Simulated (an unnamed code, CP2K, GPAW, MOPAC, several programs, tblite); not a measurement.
**What cheap methods get right for CdH2O2**

How much accuracy does each second buy? CdH2O2 is computed with 10 methods of unlike cost, up to r2SCAN.

Method: no spin polarisation, static lattice; gaps from single points on the cell relaxed beforehand with r²SCAN+rVV10, in MOPAC, tblite, CP2K, the unnamed code, GPAW (versions at each run).

## (1) Starting point

Symmetry: P-3m1, No. 164, trigonal system. Conventional cell: a = 3.502 Å, b = 3.502 Å, c = 4.569 Å, α = 90.00°, β = 90.00°, γ = 120.00°. Cd (site symmetry -3m) is surrounded by 6 O at 2.30 Å. H (site symmetry 3m) is surrounded by 1 O at 0.97 Å. O (site symmetry 3m) has 1 H at 0.97 Å in its first shell of neighbours.

Structure file:

```cif
data_structure
_symmetry_space_group_name_H-M 'P 1'
_symmetry_Int_Tables_number 1
_cell_length_a 3.5020
_cell_length_b 3.5020
_cell_length_c 4.5691
_cell_angle_alpha 90.003
_cell_angle_beta 90.003
_cell_angle_gamma 59.999
_cell_volume 48.53
loop_
_atom_site_label
_atom_site_type_symbol
_atom_site_fract_x
_atom_site_fract_y
_atom_site_fract_z
_atom_site_occupancy
Cd1 Cd 0.06323 0.93677 0.00000 1
H1 H 0.39656 0.27010 0.54687 1
H2 H 0.72990 0.60344 0.45313 1
O1 O 0.39655 0.27010 0.75821 1
O2 O 0.72990 0.60345 0.24179 1
```

The structure type (database structure) is imposed and need not be the compound's stable one.

**Question.** The methods are PM6, PM7, GFN1-xTB (tblite), GFN2-xTB (tblite), PBE/DZVP, PBE/SZV, coarse PBE, GLLB-SC, PBE, r2SCAN. What gap does r2SCAN give on this cell, and which other methods (full PBE left aside) come nearest to r2SCAN and farthest in gap?

| quantity | value |
| --- | --- |
| r2SCAN | gap 2.31 eV |
| gap: nearest and farthest of the other methods | PBE/SZV (-0.31 eV), PM7 (+6.43 eV) |

For the gap, of the 8 methods compared (full PBE left aside), PBE/SZV comes nearest to r2SCAN and PM7 is farthest. A minimal basis or a coarse cutoff and mesh shifts results by its own error, so closeness to r2SCAN can be chance. Cluster runs see only the k-points that fold onto the zone centre, so their gaps can miss the band edges. GLLB-SC is compared with its derivative discontinuity added. No r2SCAN modulus is at hand, so moduli aren't ranked. CPU times: 1.3 s (coarse PBE), 31 s (r2SCAN). r2SCAN is a yardstick, not the truth: it usually gives gaps below the measured ones.

Hardware for the timed runs behind this: 2 threads of Arm Neoverse V2. The hosts were shared with other jobs. The unnamed code was a development build.
